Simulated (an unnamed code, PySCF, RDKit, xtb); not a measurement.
**GaHClF: from the formula to a structure**

Given the formula GaHClF and nothing else, which arrangement of the atoms is the most stable in the gas at 298.15 K, and what are its properties?

The funnel: GFN2-xTB relaxations, single points with a density functional, relaxations at PBE-D3(BJ)/def2-SVP, harmonic vibrations, and a last energy at a higher level. All values are calculated.

3 further runs of the same task are left out: 3 set aside as unsound or not needed.

**1. Candidates**

All bonding patterns within simple valence rules are listed by program: one Lewis structure each, at most two rings and one unusual centre or charged pair. O–O, O–halogen and N–halogen bonds and N–N–N chains are not drawn. That gives 1 candidate.

```tsv
label	SMILES	spin
c251	[F][GaH][Cl]	singlet
```

Candidates are built by distance geometry, with a force field where one applies, in up to four conformers (letters a to d). 10 starts with atoms placed at random are added, to find patterns that the rules miss.

**2. First filter: tight binding**

All 11 starts are relaxed the same way. One of them, c251a (enumerated, embedded by distance geometry and UFF), in full:

The input, start.xyz:

```xyz
4
c251a
Cl     0.608019    -1.173527    -0.678017
F     -1.372408    -0.779389     2.265123
Ga    -0.100227    -1.421497     1.421528
H      1.042443    -1.999114     2.308090
```

Launch:

```console
$ xtb start.xyz --gfn 2 --opt
```

What it wrote (excerpt; [...] marks lines left out):

```text
* xtb version 6.7.1
[...]
          :  # basis functions                  25          :
[...]
          :  # electrons                        18          :
[...]
          :  Hamiltonian                  GFN2-xTB          :
[...]
          :  net charge                          0          :
          :  unpaired electrons                  0          :
[...]
   *** convergence criteria satisfied after 11 iterations ***
[...]
   *** GEOMETRY OPTIMIZATION CONVERGED AFTER 8 ITERATIONS ***
[...]
   *** convergence criteria satisfied after 3 iterations ***
[...]
         ::                     SUMMARY                     ::
         :::::::::::::::::::::::::::::::::::::::::::::::::::::
         :: total energy             -11.112483147214 Eh    ::
         :: gradient norm              0.000280971501 Eh/a0 ::
         :: HOMO-LUMO gap              4.919424239197 eV    ::
         ::.................................................::
         :: SCC energy               -11.125664281600 Eh    ::
         :: -> isotropic ES            0.034593407086 Eh    ::
         :: -> anisotropic ES          0.000617130253 Eh    ::
         :: -> anisotropic XC         -0.000786619435 Eh    ::
         :: -> dispersion             -0.001640504533 Eh    ::
         :: repulsion energy           0.013181134385 Eh    ::
         :: add. restraining           0.000000000000 Eh    ::
         :: total charge              -0.000000000000 e     ::
         :::::::::::::::::::::::::::::::::::::::::::::::::::::
[...]
         9        2.0000           -0.4676458             -12.7253 (HOMO)
        10                         -0.2868602              -7.8059 (LUMO)
[...]
     #   Z          covCN         q      C6AA      α(0)
     1  17 Cl       0.793    -0.010    99.377    15.250
     2   9 F        0.693    -0.253    11.813     4.058
     3  31 Ga       2.397     0.185   214.035    32.809
     4   1 H        0.911     0.078     2.001     2.213
[...]
     #   Z sym  total        # sym  WBO       # sym  WBO       # sym  WBO
 ---------------------------------------------------------------------------
     1  17 Cl   1.614 --     3 Ga   1.383     4 H    0.170
     2   9 F    1.302 --     3 Ga   1.165
     3  31 Ga   3.298 --     1 Cl   1.383     2 F    1.165     4 H    0.749
     4   1 H    0.994 --     3 Ga   0.749     1 Cl   0.170
 ---------------------------------------------------------------------------
[...]
molecular dipole:
                 x           y           z       tot (Debye)
 q only:        0.825      -0.394      -0.141
   full:        0.921      -0.451      -0.092       2.617
molecular quadrupole (traceless):
[...]
          | TOTAL ENERGY              -11.112483147214 Eh   |
          | GRADIENT NORM               0.000280971501 Eh/α |
          | HOMO-LUMO GAP               4.919424239197 eV   |
           -------------------------------------------------
[...]
```

**3. What the search left**

11 of the 11 relaxations converged; 7 ended on a minimum already found. 4 distinct structures remain:

```tsv
label	start	SMILES after	spin	energy (kcal/mol)	note
c642	random and drawn	[F][GaH][Cl]	singlet	0.0	
c686	random	[ClH].[F][Ga] ‡	singlet	0.8	fell apart
c682	random	[ClH].[F][Ga] ‡	singlet	1.4	fell apart
c645	random	[F][Cl][GaH] ‡	singlet	86.6	loosely bound
```

‡ marks the bonded skeleton alone, with all bonds drawn single: no Lewis structure was assigned that passes a check against the bond lengths.

**4. Second filter: single points**

A choice of the minima (the low ones first, few conformers of a pattern, up to a cap) and the lowest that fell apart get a single point at r2SCAN-D4/def2-SVP on the tight-binding geometry, and one at HF/STO-3G for comparison. The lowest singlets are also tried as triplets at the same geometry (label ending in t). The first, c642:

The input, input.yaml:

```yaml
crystal:
  periodic: [false, false, false]
  atoms:
    - {symbol: Cl, position_ang: [1.283809, -0.004122, 0.097929]}
    - {symbol: F, position_ang: [-1.580326, 0.014879, -1.444169]}
    - {symbol: Ga, position_ang: [-0.722988, -0.509350, -0.009907]}
    - {symbol: H, position_ang: [-1.694385, -1.263128, 0.893027]}
basis:
  gaussian:
    orbitals: def2-SVP
scf:
  lower_state_search: "off"
hamiltonian:
  xc: r2scan
  dispersion: d4
```

Launch:

```console
$ dft run input.yaml --threads 1 --pin off --max-ram 2610MiB --events-out events.jsonl --progress --plain --runs-dir runs
```

What it wrote (excerpt; [...] marks lines left out):

```text
Warning: RAYON_NUM_THREADS=1 ignored (pool sized by the plan → 1); use --threads N
Functional definition: r2SCAN
  name "r2SCAN"
[...]
756 factors; their error is unknown
[...]
mean field -67621.31472697 eV, -2485.0374808426 hartree, gradient 9.9e-7 eV, S^2 0.000000; 0 other end points of the search recorded, 0 dependent functions left out
reference -67621.31473736 eV, -2485.0374812246 hartree; 29, 29 occupied and 40, 40 virtual orbitals, 756 factors
Total energy: -67621.32978260 eV, -2485.0380341269 hartree
Checks for a lower state left out: stability, starts, cluster_reference, orbital_swaps, neighbouring_geometries, increment
```

Run time: 4.5 s. Hardware: 1 thread of AMD EPYC (Zen 3), shared host.

Relative energies in kcal/mol, each column from its lowest structure that stays in one piece:

```tsv
label	SMILES	spin	GFN2-xTB	HF/STO-3G	r2SCAN-D4/def2-SVP
c642	[F][GaH][Cl]	singlet	0.0	0.0	0.0
c686	[ClH].[F][Ga] ‡	singlet	0.8	97.3	21.0
c642t	[F][GaH][Cl]	triplet	–	–	139.0
```

‡ marks the bonded skeleton alone, with all bonds drawn single: no Lewis structure was assigned that passes a check against the bond lengths.

**5. Relaxing the best candidates**

2 candidates are relaxed at PBE-D3(BJ)/def2-SVP (chosen among the lowest in one piece, with other spins of them). The first, c642:

Edit input.yaml of step 4 so:

```diff
@@ -8,8 +8,6 @@
 basis:
-  gaussian:
-    orbitals: def2-SVP
-scf:
-  lower_state_search: "off"
-hamiltonian:
-  xc: r2scan
-  dispersion: d4
+  gaussian: {orbitals: def2-SVP}
+relax: {f_tol: 0.003}
+magnetization: {spin_polarized: false}
+hamiltonian: {xc: {name: PBE}, dispersion: d3bj}
+scf: {lower_state_search: off}
```

Launch:

```console
$ dft run input.yaml --threads 1 --pin off --max-ram 2610MiB --events-out events.jsonl --progress --plain --runs-dir runs
```

What it wrote (excerpt; [...] marks lines left out):

```text
Warning: RAYON_NUM_THREADS=1 ignored (pool sized by the plan → 1); use --threads N
[...]
Functional definition: PBE
  name "PBE"
[...]
756 factors; their error is unknown
[...]
mean field -67607.61881132 eV, -2484.5341652261 hartree, gradient 2.1e-6 eV, S^2 0.000000; 0 other end points of the search recorded, 0 dependent functions left out
[...]
reference -67607.61884648 eV, -2484.5341665181 hartree; 29, 29 occupied and 40, 40 virtual orbitals, 756 factors
relax step   1: F+E_penalty+E_count = -67607.67351910 eV  Δ(F+E_penalty+E_count) = +0.000e0 eV  max|allowed force component| = 1.219e0 eV/Å  Δτ_max = 0.0000 Å  (15 SCF iters, accepted)
[...]
relax step   4: F+E_penalty+E_count = -67607.78243264 eV  Δ(F+E_penalty+E_count) = -2.722e-4 eV  max|allowed force component| = 3.136e-2 eV/Å  Δτ_max = 0.0049 Å  (19 SCF iters, accepted)
[...]
relax step   5: F+E_penalty+E_count = -67607.78246524 eV  Δ(F+E_penalty+E_count) = -3.260e-5 eV  max|allowed force component| = 2.856e-3 eV/Å  Δτ_max = 0.0016 Å  (13 SCF iters, accepted)
Total energy: -67607.78250043 eV, -2484.5401806899 hartree
Atom 0 at     1.277967    -0.016945     0.118909 Å, force    -0.001296    -0.000379     0.000047 eV/Å
Atom 1 at    -1.550871     0.071794    -1.535434 Å, force     0.000662    -0.000752     0.001780 eV/Å
Atom 2 at    -0.805438    -0.511989    -0.048322 Å, force     0.001474     0.001901    -0.002856 eV/Å
Atom 3 at    -1.635547    -1.304580     1.001727 Å, force    -0.000840    -0.000770     0.001029 eV/Å
Dipole moment:    -0.132266    -0.207226     0.319145 e Å
Checks for a lower state left out: stability, starts, cluster_reference, orbital_swaps, neighbouring_geometries, increment
```

It took 16 s on 1 thread of AMD EPYC (Zen 3), shared host.

Energy change by step (eV): 0.0000, -0.1003, -0.1086, -0.1089, -0.1089.

After the run. Bond lengths: Cl1–Ga3 2.148 Å, F2–Ga3 1.763 Å, Ga3–H4 1.556 Å. Angles: Cl1–Ga3–F2 113.5°, Cl1–Ga3–H4 125.6°, F2–Ga3–H4 120.8°.

**6. Ranking at PBE-D3(BJ)/def2-SVP**

```tsv
label	spin	r2SCAN-D4/def2-SVP (kcal/mol)	PBE-D3(BJ)/def2-SVP, relaxed (kcal/mol)	time
c642	singlet	0.0	0.0	16 s
c642t	triplet	139.0	75.1	4.2 min
```

c642: Bond lengths: Cl1–Ga3 2.148 Å, F2–Ga3 1.763 Å, Ga3–H4 1.556 Å. Angles: Cl1–Ga3–F2 113.5°, Cl1–Ga3–H4 125.6°, F2–Ga3–H4 120.8°.

c642t: Bond lengths: Cl1–Ga3 2.271 Å, F2–Ga3 1.786 Å. Angles: Cl1–Ga3–F2 117.3°.

**7. Are they minima? Harmonic frequencies**

The lowest few in one piece go on as finalists. Harmonic vibrations at PBE-D3(BJ)/def2-SVP test each finalist and give the zero-point energy and the thermal terms. The first, c642:

The input, input.yaml:

```yaml
crystal:
  periodic: [false, false, false]
  atoms:
    - {symbol: Cl, position_ang: [1.277967, -0.016945, 0.118909]}
    - {symbol: F, position_ang: [-1.550871, 0.071794, -1.535434]}
    - {symbol: Ga, position_ang: [-0.805438, -0.511989, -0.048322]}
    - {symbol: H, position_ang: [-1.635547, -1.304580, 1.001727]}
basis:
  gaussian:
    orbitals: def2-SVP
hamiltonian:
  xc: {name: PBE}
  dispersion: d3bj
scf:
  lower_state_search: off
phonons: {}
```

Launch:

```console
$ dft run input.yaml --threads 1 --pin off --max-ram 2610MiB --events-out events.jsonl --progress --plain --runs-dir runs
```

What it wrote (excerpt; [...] marks lines left out):

```text
Warning: RAYON_NUM_THREADS=1 ignored (pool sized by the plan → 1); use --threads N
[... 2 set-up lines as earlier in the session ...]
[...]
756 factors; their error is unknown
[...]
mean field -67607.72814796 eV, -2484.5381832736 hartree, gradient 3.1e-6 eV, S^2 0.000000; 0 other end points of the search recorded, 0 dependent functions left out
[...]
reference -67607.72818317 eV, -2484.5381845675 hartree; 29, 29 occupied and 40, 40 virtual orbitals, 756 factors
[...]
756 factors; their error is unknown
mean field -67607.72812125 eV, -2484.5381822919 hartree, gradient 2.2e-6 eV, S^2 0.000000; 0 other end points of the search recorded, 0 dependent functions left out
[...]
reference -67607.72815646 eV, -2484.5381835860 hartree; 29, 29 occupied and 40, 40 virtual orbitals, 756 factors
[...]
756 factors; their error is unknown
[...]
756 factors; their error is unknown
[...]
mean field -67607.72811737 eV, -2484.5381821492 hartree, gradient 1.1e-6 eV, S^2 0.000000; 0 other end points of the search recorded, 0 dependent functions left out
[...]
reference -67607.72815257 eV, -2484.5381834431 hartree; 29, 29 occupied and 40, 40 virtual orbitals, 756 factors
Total energy: -67607.78250627 eV, -2484.5401809046 hartree
Atom 0 at     1.277967    -0.016945     0.118909 Å, force    -0.001240    -0.000383     0.000085 eV/Å
Atom 1 at    -1.550871     0.071794    -1.535434 Å, force     0.000650    -0.000775     0.001817 eV/Å
Atom 2 at    -0.805438    -0.511989    -0.048322 Å, force     0.001421     0.001934    -0.002948 eV/Å
Atom 3 at    -1.635547    -1.304580     1.001727 Å, force    -0.000830    -0.000776     0.001046 eV/Å
Dipole moment:    -0.132267    -0.207226     0.319145 e Å
Vibrations: 168.95 421.33 433.83 572.41 688.87 2000.18 cm⁻¹, zero-point energy 0.265671 eV
Checks for a lower state left out: stability, starts, cluster_reference, orbital_swaps, neighbouring_geometries, increment
```

Wall time 62 s (1 thread of AMD EPYC (Zen 3), shared host).

**8. Zero-point energy and free-energy terms**

At 298.15 K and 1 atm, ideal gas, rigid rotor and harmonic oscillator:

```tsv
label	SMILES	spin	point group	lowest mode (cm⁻¹)	zero-point (kcal/mol)	G − E (kcal/mol)
c642	[F][GaH][Cl]	singlet	Cs	169	6.1	-11.7
c642t	[F][GaH][Cl]	triplet	C1	123	3.6	-15.7
```

Chiral structures get −RT ln 2 for their mirror image.

**9. The final energy**

Single points at CCSD(T)/def2-TZVPP on the refined geometries decide the order.

c642, CCSD(T)/def2-TZVPP:

Edit input.yaml of step 7 so:

```diff
@@ -9,8 +9,5 @@
   gaussian:
-    orbitals: def2-SVP
-hamiltonian:
-  xc: {name: PBE}
-  dispersion: d3bj
-scf:
-  lower_state_search: off
-phonons: {}
+    orbitals: def2-TZVPP
+correlation:
+  method: ccsd_t
+  frozen_orbitals: {Cl: 5, Ga: 9, F: 1, H: 0}
```

Launch:

```console
$ dft run input.yaml --threads 1 --pin off --max-ram 2610MiB --events-out events.jsonl --progress --plain --runs-dir runs
```

What it wrote (excerpt; [...] marks lines left out):

```text
Warning: RAYON_NUM_THREADS=1 ignored (pool sized by the plan → 1); use --threads N
Functional definition: HF
  name "HF"
[...]
854 factors; integrals over basis functions are off by at most 6.5e-4 eV
[...]
mean field -67563.92837037 eV, -2482.9285711358 hartree, gradient 2.2e-6 eV, S^2 0.000000; 0 other end points of the search recorded, 0 dependent functions left out
15 core orbitals not correlated: weight in the atoms' cores, before any rotation towards them, 1.000 or more for the frozen orbitals, at most 0.000 for the correlated occupied ones
reference -67563.92837037 eV, -2482.9285711358 hartree; 14, 14 occupied and 106, 106 virtual orbitals, 854 factors
second order -17.98805272 eV of doubles, -0.00000000 eV of singles
cycle   1  -17.77040686 eV  change    2.2e-1 eV  update   1.0e-1
[...]
cycle   9  -18.34804483 eV  change   -1.5e-5 eV  update   2.4e-5
perturbative correction -0.67295885 eV, -0.0247307814 hartree
Total energy: -67582.94937405 eV, -2483.6275801279 hartree
```

Run time: 74 s. Hardware: 1 thread of AMD EPYC (Zen 3), shared host; peak memory 0.71 GiB.

**10. c642t at CCSD(T)/def2-TZVPP**

The input, input.yaml:

```yaml
crystal:
  periodic: [false, false, false]
  atoms:
    - {symbol: Cl, position_ang: [0.997346, -0.697504, 0.528208]}
    - {symbol: F, position_ang: [-1.610875, -0.153364, -1.702913]}
    - {symbol: Ga, position_ang: [-0.895318, 0.360045, -0.148678]}
    - {symbol: H, position_ang: [-1.205042, -1.270898, 0.860262]}
basis:
  gaussian:
    orbitals: def2-TZVPP
correlation:
  method: ccsd_t
  frozen_orbitals: {Cl: 5, Ga: 9, F: 1, H: 0}
magnetization:
  spin_polarized: true
  initial_magnetization: 2
scf:
  omitted_lower_state_checks: [cluster_reference]
```

Launch:

```console
$ dft run input.yaml --threads 1 --pin off --max-ram 2610MiB --events-out events.jsonl --progress --plain --runs-dir runs
```

What it wrote (excerpt; [...] marks lines left out):

```text
Warning: RAYON_NUM_THREADS=1 ignored (pool sized by the plan → 1); use --threads N
[... 2 set-up lines as earlier in the session ...]
[...]
853 factors; integrals over basis functions are off by at most 1.1e-3 eV
[...]
mean field -67560.68666022 eV, -2482.8094404850 hartree, gradient 1.9e-6 eV, S^2 2.018832; 0 other end points of the search recorded, 0 dependent functions left out
15 core orbitals not correlated: weight in the atoms' cores, before any rotation towards them, 1.000 or more for the frozen orbitals, at most 0.000 for the correlated occupied ones
reference -67560.68666022 eV, -2482.8094404850 hartree; 15, 13 occupied and 105, 107 virtual orbitals, 853 factors
second order -17.48891097 eV of doubles, -0.00000000 eV of singles
cycle   1  -17.20697372 eV  change    2.8e-1 eV  update   1.1e-1
[...]
cycle  13  -17.82866373 eV  change    5.7e-6 eV  update   2.1e-5
perturbative correction -0.70907041 eV, -0.0260578569 hartree
Total energy: -67579.22439436 eV, -2483.4906896493 hartree
Checks for a lower state left out: cluster_reference
```

Run time: 5.5 min. Hardware: 1 thread of AMD EPYC (Zen 3), shared host; peak memory 1.7 GiB.

**11. Free energies and the winner**

Energies in kcal/mol from c642; G adds the thermal terms to the CCSD(T)/def2-TZVPP energy. The columns left of the relaxed level are at the tight-binding geometries.

```tsv
label	SMILES	spin	r2SCAN-D4/def2-SVP	PBE-D3(BJ)/def2-SVP	HF/def2-TZVPP	MP2/def2-TZVPP	CCSD(T)/def2-TZVPP	G	share at equilibrium	T1
c642	[F][GaH][Cl]	singlet	0.0	0.0	0.0	0.0	0.0	0.0	100.0 %	0.013
c642t	[F][GaH][Cl]	triplet	139.0	75.1	74.8	86.3	85.9	81.9	< 0.1 %	0.019
```

Lowest found: c642, `[F][GaH][Cl]`, a singlet of point group Cs. Bond lengths: Cl1–Ga3 2.148 Å, F2–Ga3 1.763 Å, Ga3–H4 1.556 Å. Angles: Cl1–Ga3–F2 113.5°, Cl1–Ga3–H4 125.6°, F2–Ga3–H4 120.8°.

```xyz
4

Cl    1.2780   -0.0169    0.1189
F    -1.5509    0.0718   -1.5354
Ga   -0.8054   -0.5120   -0.0483
H    -1.6355   -1.3046    1.0017
```

**12. Density, orbitals and dipole (PBE0/def2-TZVPD)**

The input, input.yaml:

```yaml
crystal:
  periodic: [false, false, false]
  atoms:
    - {symbol: Cl, position_ang: [1.277967, -0.016945, 0.118909]}
    - {symbol: F, position_ang: [-1.550871, 0.071794, -1.535434]}
    - {symbol: Ga, position_ang: [-0.805438, -0.511989, -0.048322]}
    - {symbol: H, position_ang: [-1.635547, -1.304580, 1.001727]}
basis:
  gaussian:
    orbitals: def2-TZVPD
hamiltonian:
  xc: pbe0
output: {forces: true, orbitals: {seedname: orbitals}}
```

Launch:

```console
$ dft run input.yaml --threads 1 --pin off --max-ram 2610MiB --events-out events.jsonl --progress --plain --runs-dir runs
```

What it wrote (excerpt; [...] marks lines left out):

```text
Warning: RAYON_NUM_THREADS=1 ignored (pool sized by the plan → 1); use --threads N
Functional definition: PBE0
  name "PBE0"
[...]
980 factors; their error is unknown
[...]
mean field -67624.40591286 eV, -2485.1510798291 hartree, gradient 6.5e-5 eV, S^2 0.000000; 0 other end points of the search recorded, 0 dependent functions left out
[...]
reference -67624.40595522 eV, -2485.1510813855 hartree; 29, 29 occupied and 120, 120 virtual orbitals, 980 factors
Total energy: -67624.40595522 eV, -2485.1510813855 hartree
Atom 0 at     1.277967    -0.016945     0.118909 Å, force    -0.415835    -0.094613    -0.041226 eV/Å
Atom 1 at    -1.550871     0.071794    -1.535434 Å, force     0.215354    -0.157978     0.409622 eV/Å
Atom 2 at    -0.805438    -0.511989    -0.048322 Å, force     0.081052     0.137619    -0.215588 eV/Å
Atom 3 at    -1.635547    -1.304580     1.001727 Å, force     0.119429     0.114972    -0.152807 eV/Å
Dipole moment:    -0.152654    -0.242692     0.374947 e Å
```

Run time: 13 s. Hardware: 1 thread of AMD EPYC (Zen 3), shared host.

**13. Frequencies after a tight-binding relaxation (GFN2-xTB)**

The input, start.xyz:

```xyz
4
c642
Cl     1.277967    -0.016945     0.118909
F     -1.550871     0.071794    -1.535434
Ga    -0.805438    -0.511989    -0.048322
H     -1.635547    -1.304580     1.001727
```

Launch:

```console
$ xtb start.xyz --gfn 2 --ohess tight
```

What it wrote (excerpt; [...] marks lines left out):

```text
* xtb version 6.7.1
[...]
          :  # basis functions                  25          :
[...]
          :  # electrons                        18          :
[...]
          :  Hamiltonian                  GFN2-xTB          :
[...]
          :  net charge                          0          :
          :  unpaired electrons                  0          :
[...]
   *** convergence criteria satisfied after 12 iterations ***
[...]
   *** GEOMETRY OPTIMIZATION CONVERGED AFTER 9 ITERATIONS ***
[...]
   *** convergence criteria satisfied after 3 iterations ***
[...]
         ::                     SUMMARY                     ::
         :::::::::::::::::::::::::::::::::::::::::::::::::::::
         :: total energy             -11.112484300520 Eh    ::
         :: gradient norm              0.000018011483 Eh/a0 ::
         :: HOMO-LUMO gap              4.917509055174 eV    ::
         ::.................................................::
         :: SCC energy               -11.125627621545 Eh    ::
         :: -> isotropic ES            0.034569582400 Eh    ::
         :: -> anisotropic ES          0.000626242488 Eh    ::
         :: -> anisotropic XC         -0.000780060228 Eh    ::
         :: -> dispersion             -0.001640743076 Eh    ::
         :: repulsion energy           0.013143321025 Eh    ::
         :: add. restraining           0.000000000000 Eh    ::
         :: total charge               0.000000000000 e     ::
         :::::::::::::::::::::::::::::::::::::::::::::::::::::
[...]
         9        2.0000           -0.4676328             -12.7249 (HOMO)
        10                         -0.2869176              -7.8074 (LUMO)
[...]
     #   Z          covCN         q      C6AA      α(0)
Molecule has the following symmetry elements: (sigma)
It seems to be the Cs point group
     1  17 Cl       0.793    -0.010    99.388    15.250
     2   9 F        0.693    -0.253    11.809     4.057
     3  31 Ga       2.397     0.185   214.031    32.808
     4   1 H        0.911     0.078     2.002     2.213
[...]
          | TOTAL ENERGY              -11.112484300520 Eh   |
          | TOTAL ENTHALPY            -11.098661586473 Eh   |
          | TOTAL FREE ENERGY         -11.132928191167 Eh   |
          | GRADIENT NORM               0.000018005294 Eh/α |
[...]
```

(Continued in part 2 of 2.)
